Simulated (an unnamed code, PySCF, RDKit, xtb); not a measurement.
# AgPF4: ranking a sample of isomers, part 2 of 2

A sample of isomers of AgPF4 is drawn. Aim: find which of them has the lowest free energy at 298.15 K, then its properties. The sample is small against all isomers, and the most stable one of this formula need not be in it. One structure proposed beforehand is put among the starts (marked given), to see whether the search confirms or beats it.

xtb, the unnamed code and PySCF; isolated molecules. Earlier steps stand in the parts before.

## Step 12: Density, orbitals and dipole (PBE0/def2-TZVPD)

Input file input.yaml:

```yaml
crystal:
  periodic: [false, false, false]
  atoms:
    - {symbol: Ag, position_ang: [1.851466, -1.318438, 0.346021]}
    - {symbol: F, position_ang: [-0.998765, -1.047168, 0.799490]}
    - {symbol: F, position_ang: [-1.059430, -0.024896, -1.248975]}
    - {symbol: F, position_ang: [0.864244, 1.143108, -0.824497]}
    - {symbol: F, position_ang: [-0.594703, 1.202626, 0.939717]}
    - {symbol: P, position_ang: [-0.062821, 0.044758, -0.011755]}
basis:
  gaussian:
    orbitals: def2-TZVPD
hamiltonian:
  xc: pbe0
output: {forces: true, orbitals: {seedname: orbitals}}
```

On the command line:

```
$ dft run input.yaml --threads 2 --pin off --max-ram 5220MiB --events-out events.jsonl --progress --plain --runs-dir runs
```

The log of the run, cut to the lines that bear on the results:

```text
Warning: RAYON_NUM_THREADS=2 ignored (pool sized by the plan → 2); use --threads N
Functional definition: PBE0
  name "PBE0"
[...]
1466 factors; their error is unknown
[...]
mean field -24151.21369718 eV, -887.5407330909 hartree, gradient 7.6e-5 eV, S^2 0.000000; 0 other end points of the search recorded, 0 dependent functions left out
[...]
reference -24151.21374589 eV, -887.5407348807 hartree; 35, 35 occupied and 208, 208 virtual orbitals, 1466 factors
Total energy: -24151.21374589 eV, -887.5407348807 hartree
Atom 0 at     1.851466    -1.318438     0.346021 Å, force     0.008101    -0.005642     0.001479 eV/Å
Atom 1 at    -0.998765    -1.047168     0.799490 Å, force     0.136090     0.302776    -0.199125 eV/Å
Atom 2 at    -1.059430    -0.024896    -1.248975 Å, force     0.606454     0.030195     0.736366 eV/Å
Atom 3 at     0.864244     1.143108    -0.824497 Å, force    -0.287570    -0.195462     0.170276 eV/Å
Atom 4 at    -0.594703     1.202626     0.939717 Å, force     0.331050    -0.697627    -0.561212 eV/Å
Atom 5 at    -0.062821     0.044758    -0.011755 Å, force    -0.794124     0.565759    -0.147785 eV/Å
Dipole moment:     1.035117    -0.737133     0.193420 e Å
```

Run time: 12 s. Hardware: 2 threads of Arm Neoverse V2, shared host; peak memory 0.78 GiB.

## Step 13: Frequencies after a tight-binding relaxation (GFN2-xTB)

Input file start.xyz:

```xyz
6
c584a
Ag     1.851466    -1.318438     0.346021
F     -0.998765    -1.047168     0.799490
F     -1.059430    -0.024896    -1.248975
F      0.864244     1.143108    -0.824497
F     -0.594703     1.202626     0.939717
P     -0.062821     0.044758    -0.011755
```

On the command line:

```
$ xtb start.xyz --gfn 2 --ohess tight
```

The log of the run, cut to the lines that bear on the results:

```text
* xtb version 6.7.1
[...]
          :  # basis functions                  36          :
[...]
          :  # electrons                        44          :
[...]
          :  Hamiltonian                  GFN2-xTB          :
[...]
          :  net charge                          0          :
          :  unpaired electrons                  0          :
[...]
   *** convergence criteria satisfied after 12 iterations ***
[...]
   *** GEOMETRY OPTIMIZATION CONVERGED AFTER 9 ITERATIONS ***
[...]
   *** convergence criteria satisfied after 3 iterations ***
[...]
         ::                     SUMMARY                     ::
         :::::::::::::::::::::::::::::::::::::::::::::::::::::
         :: total energy             -25.507271331659 Eh    ::
         :: gradient norm              0.000130906302 Eh/a0 ::
         :: HOMO-LUMO gap              4.244091903389 eV    ::
         ::.................................................::
         :: SCC energy               -25.536281337283 Eh    ::
         :: -> isotropic ES            0.079799469256 Eh    ::
         :: -> anisotropic ES          0.003157695707 Eh    ::
         :: -> anisotropic XC         -0.017630540991 Eh    ::
         :: -> dispersion             -0.004554498966 Eh    ::
         :: repulsion energy           0.029010005624 Eh    ::
         :: add. restraining           0.000000000000 Eh    ::
         :: total charge               0.000000000000 e     ::
         :::::::::::::::::::::::::::::::::::::::::::::::::::::
[...]
        22        2.0000           -0.4313448             -11.7375 (HOMO)
        23                         -0.2753772              -7.4934 (LUMO)
[...]
     #   Z          covCN         q      C6AA      α(0)
     1  47          0.930     0.351   247.465    32.595
     2   9          0.740    -0.305    12.388     4.157
     3   9          0.741    -0.143    10.668     3.857
     4   9          0.740    -0.305    12.388     4.157
     5   9          0.741    -0.143    10.668     3.857
     6  15          3.887     0.546   138.196    21.117
[...]
          | TOTAL ENERGY              -25.507271331659 Eh   |
          | TOTAL ENTHALPY            -25.488170341480 Eh   |
          | TOTAL FREE ENERGY         -25.530100076874 Eh   |
          | GRADIENT NORM               0.000130905247 Eh/α |
[...]
```

## Step 14: Electronic excitations (TD-PBE0/def2-SVPD)

An in-house driver calls PySCF's response routines at TD-PBE0/def2-SVPD; it has no typed input.

The log of the run:

```text
coarse grid: 35824 points
cycle   1  E = -885.9878086937  dE = -1.091e+01  |g| = 1.800e+00  |ddm| = 7.381e+00
cycle   2  E = -863.3021539827  dE =  2.269e+01  |g| = 6.523e+00  |ddm| = 4.391e+01
cycle   3  E = -886.6684433862  dE = -2.337e+01  |g| = 9.283e-01  |ddm| = 4.337e+01
cycle   4  E = -886.8298074252  dE = -1.614e-01  |g| = 6.510e-01  |ddm| = 2.320e+00
cycle   5  E = -886.8934688331  dE = -6.366e-02  |g| = 1.116e-01  |ddm| = 7.599e-01
cycle   6  E = -886.8955036676  dE = -2.035e-03  |g| = 7.027e-02  |ddm| = 1.748e-01
cycle   7  E = -886.8963984529  dE = -8.948e-04  |g| = 1.009e-02  |ddm| = 8.220e-02
cycle   8  E = -886.8964151397  dE = -1.669e-05  |g| = 5.606e-03  |ddm| = 2.073e-02
cycle   9  E = -886.8964213695  dE = -6.230e-06  |g| = 4.995e-04  |ddm| = 1.100e-02
final grid: 72784 points
cycle  10  E = -886.8962722913  dE = -1.590e-07  |g| = 4.635e-04  |ddm| = 2.892e-03
cycle  11  E = -886.8962722782  dE =  1.308e-08  |g| = 5.182e-04  |ddm| = 1.674e-03
cycle  12  E = -886.8962723416  dE = -6.338e-08  |g| = 1.013e-04  |ddm| = 9.728e-04
cycle  13  E = -886.8962723432  dE = -1.642e-09  |g| = 2.407e-05  |ddm| = 8.814e-05
cycle  14  E = -886.8962723433  dE = -1.035e-10  |g| = 6.997e-06  |ddm| = 3.545e-05
converged SCF energy = -886.8962723433

Static polarisability (au): isotropic 55.585, principal 46.508 48.869 71.378

Singlet excitations
state   eV       nm        f      main configurations
  1   3.6040    344.0   0.13886   H->L 0.96
  2   5.4916    225.8   0.00016   H-3->L 0.98
  3   5.4927    225.7   0.00000   H-2->L 0.81, H-4->L 0.19
  4   5.5186    224.7   0.12805   H->L+1 0.86, H-5->L 0.11
  5   5.5896    221.8   0.00240   H-1->L 0.86, H-7->L 0.10
  6   5.8559    211.7   0.05808   H-5->L 0.84, H->L+1 0.12
  7   6.3910    194.0   0.21152   H->L+2 0.94
  8   6.4761    191.4   0.09432   H-6->L 0.92

Triplet excitations (Tamm-Dancoff, eV): 2.5822 4.4499 5.1441
```

The roots found:

```
excited state  energy (eV)  strength
            1        3.604    0.1389
            2        5.492    0.0002
            3        5.493    0.0000
            4        5.519    0.1280
            5        5.590    0.0024
            6        5.856    0.0581
            7        6.391    0.2115
            8        6.476    0.0943
```

## Step 15: The cation at the same geometry (PBE0/def2-TZVPD)

Edit input.yaml of step 12 so:

```diff
@@ -12,4 +12,7 @@
     orbitals: def2-TZVPD
+total_charge: 1
+magnetization:
+  spin_polarized: true
+  initial_magnetization: 1
 hamiltonian:
-  xc: pbe0
-output: {forces: true, orbitals: {seedname: orbitals}}
+  xc: {name: PBE0}
```

On the command line:

```
$ dft run input.yaml --threads 2 --pin off --max-ram 5220MiB --events-out events.jsonl --progress --plain --runs-dir runs
```

The log of the run:

```text
Warning: RAYON_NUM_THREADS=2 ignored (pool sized by the plan → 2); use --threads N
[... 2 set-up lines as earlier in the session ...]
  parameter a = 0.25
  parameter kappa = 0.804
  parameter beta = 0.06672455060314922
  exchange = (1 - a)*pbe_x(kappa = kappa, mu = beta*pi^2/3) + a*exact_x
  correlation = pbe_c(beta = beta)
1466 factors; their error is unknown
mean field evaluation 1: about -24130.9377 eV, gradient 6.3e1 eV
mean field evaluation 2: about -24112.6946 eV, gradient 1.0e2 eV
mean field evaluation 4: about -24141.2330 eV, gradient 5.2e0 eV
mean field evaluation 8: about -24141.3100 eV, gradient 6.3e-2 eV
mean field evaluation 16: about -24141.3956 eV, gradient 4.2e-4 eV
mean field -24141.39562237 eV, -887.1799254964 hartree, gradient 5.3e-5 eV, S^2 0.756419; 0 other end points of the search recorded, 0 dependent functions left out
reference -24141.39566543 eV, -887.1799270788 hartree; 35, 34 occupied and 208, 209 virtual orbitals, 1466 factors
Total energy: -24141.39566543 eV, -887.1799270788 hartree
```

Run time: 18 s. Hardware: 2 threads of Arm Neoverse V2, shared host; peak memory 0.97 GiB.

Difference from the parent: 9.82 eV.

## Step 16: The anion at the same geometry (PBE0/def2-TZVPD)

Input file input.yaml:

```yaml
basis:
  gaussian: {orbitals: def2-TZVPD}
crystal:
  periodic: [false, false, false]
  atoms:
    - symbol: Ag
      position_ang: [1.851466, -1.318438, 0.346021]
    - symbol: F
      position_ang: [-0.998765, -1.047168, 0.799490]
    - symbol: F
      position_ang: [-1.059430, -0.024896, -1.248975]
    - symbol: F
      position_ang: [0.864244, 1.143108, -0.824497]
    - symbol: F
      position_ang: [-0.594703, 1.202626, 0.939717]
    - symbol: P
      position_ang: [-0.062821, 0.044758, -0.011755]
total_charge: -1
magnetization: {spin_polarized: true, initial_magnetization: 1}
hamiltonian: {xc: pbe0}
scf: {lower_state_search: off}
```

On the command line:

```
$ dft run input.yaml --threads 2 --pin off --max-ram 5220MiB --events-out events.jsonl --progress --plain --runs-dir runs
```

The log of the run, cut to the lines that bear on the results:

```text
Warning: RAYON_NUM_THREADS=2 ignored (pool sized by the plan → 2); use --threads N
[... 2 set-up lines as earlier in the session ...]
[...]
1466 factors; their error is unknown
[...]
mean field -24152.72422234 eV, -887.5962438664 hartree, gradient 1.9e-6 eV, S^2 0.752624; 0 other end points of the search recorded, 0 dependent functions left out
reference -24152.72426309 eV, -887.5962453641 hartree; 36, 35 occupied and 207, 208 virtual orbitals, 1466 factors
Total energy: -24152.72426309 eV, -887.5962453641 hartree
Checks for a lower state left out: stability, starts, cluster_reference, orbital_swaps, neighbouring_geometries, increment
```

Run time: 11 s. Hardware: 2 threads of Arm Neoverse V2, shared host; peak memory 0.85 GiB.

Parent less the species with the added electron: 1.51 eV.

## Step 17: The triplet at the same geometry (PBE0/def2-TZVPD)

Edit input.yaml of step 16 so:

```diff
@@ -1,3 +1 @@
-basis:
-  gaussian: {orbitals: def2-TZVPD}
 crystal:
@@ -17,5 +15,5 @@
       position_ang: [-0.062821, 0.044758, -0.011755]
-total_charge: -1
-magnetization: {spin_polarized: true, initial_magnetization: 1}
-hamiltonian: {xc: pbe0}
-scf: {lower_state_search: off}
+basis:
+  gaussian: {orbitals: def2-TZVPD}
+magnetization: {spin_polarized: true, initial_magnetization: 2}
+hamiltonian: {xc: {name: PBE0}}
```

On the command line:

```
$ dft run input.yaml --threads 2 --pin off --max-ram 5220MiB --events-out events.jsonl --progress --plain --runs-dir runs
```

The log of the run, cut to the lines that bear on the results:

```text
Warning: RAYON_NUM_THREADS=2 ignored (pool sized by the plan → 2); use --threads N
[... 7 set-up lines as earlier in the session ...]
1466 factors; their error is unknown
mean field evaluation 1: about -24143.8326 eV, gradient 4.1e1 eV
mean field evaluation 2: about -24137.1515 eV, gradient 6.5e1 eV
mean field evaluation 4: about -24148.4228 eV, gradient 1.9e0 eV
mean field evaluation 8: about -24148.4377 eV, gradient 1.3e-1 eV
mean field evaluation 16: about -24148.5210 eV, gradient 3.5e-4 eV
mean field -24148.52102568 eV, -887.4417792382 hartree, gradient 8.6e-5 eV, S^2 2.004268; 0 other end points of the search recorded, 0 dependent functions left out
reference -24148.52107349 eV, -887.4417809954 hartree; 36, 34 occupied and 207, 209 virtual orbitals, 1466 factors
Total energy: -24148.52107349 eV, -887.4417809954 hartree
```

Run time: 16 s. Hardware: 2 threads of Arm Neoverse V2, shared host; peak memory 0.98 GiB.

It lies 2.69 eV above the singlet.

## Step 18: Outcome

This closing draws on all 2 parts.

| quantity | value |
| --- | --- |
| lowest structure found | [F][P]([F])([F])([F])[Ag] ‡, singlet, C2v |
| funnel | 10 starts, 6 minima at GFN2-xTB, 6 screening runs, 3 relaxed, 1 ranked |
| harmonic wavenumbers, lowest and highest (PBE0-D4/def2-SVP) | 87 and 932 cm⁻¹ |
| rotational constants, same geometry | 0.1019, 0.03512, 0.03231 cm⁻¹ |
| dipole moment (PBE0/def2-TZVPD) | 6.17 D |
| HOMO energy (PBE0/def2-TZVPD) | -7.67 eV |
| LUMO energy (PBE0/def2-TZVPD) | -3.23 eV |
| HOMO–LUMO gap (PBE0/def2-TZVPD) | 4.44 eV |
| lowest excitation (TD-PBE0/def2-SVPD) | 3.60 eV (f = 0.139) |
| lowest triplet excitation, same level, Tamm-Dancoff | 2.58 eV |
| vertical ionisation energy | 9.82 eV |
| vertical electron affinity | 1.51 eV |
| vertical triplet less singlet | +2.69 eV |

**Reading.** The search ends on `[F][P]([F])([F])([F])[Ag]` ‡. Only this structure reached the final ranking, so no rival was compared at the last level. Spin-orbit coupling, which matters for elements this heavy, is left out. One minimum inside the window was never screened. The search is not exhaustive (a finite list of starts, one conformer a finalist), so a lower isomer can't be ruled out. Only 1 drawn pattern was tried, so whole families of isomers are missing, and the result ranks this sample alone.

‡ marks the bonded skeleton alone, with all bonds drawn single: no Lewis structure was assigned that passes a check against the bond lengths.
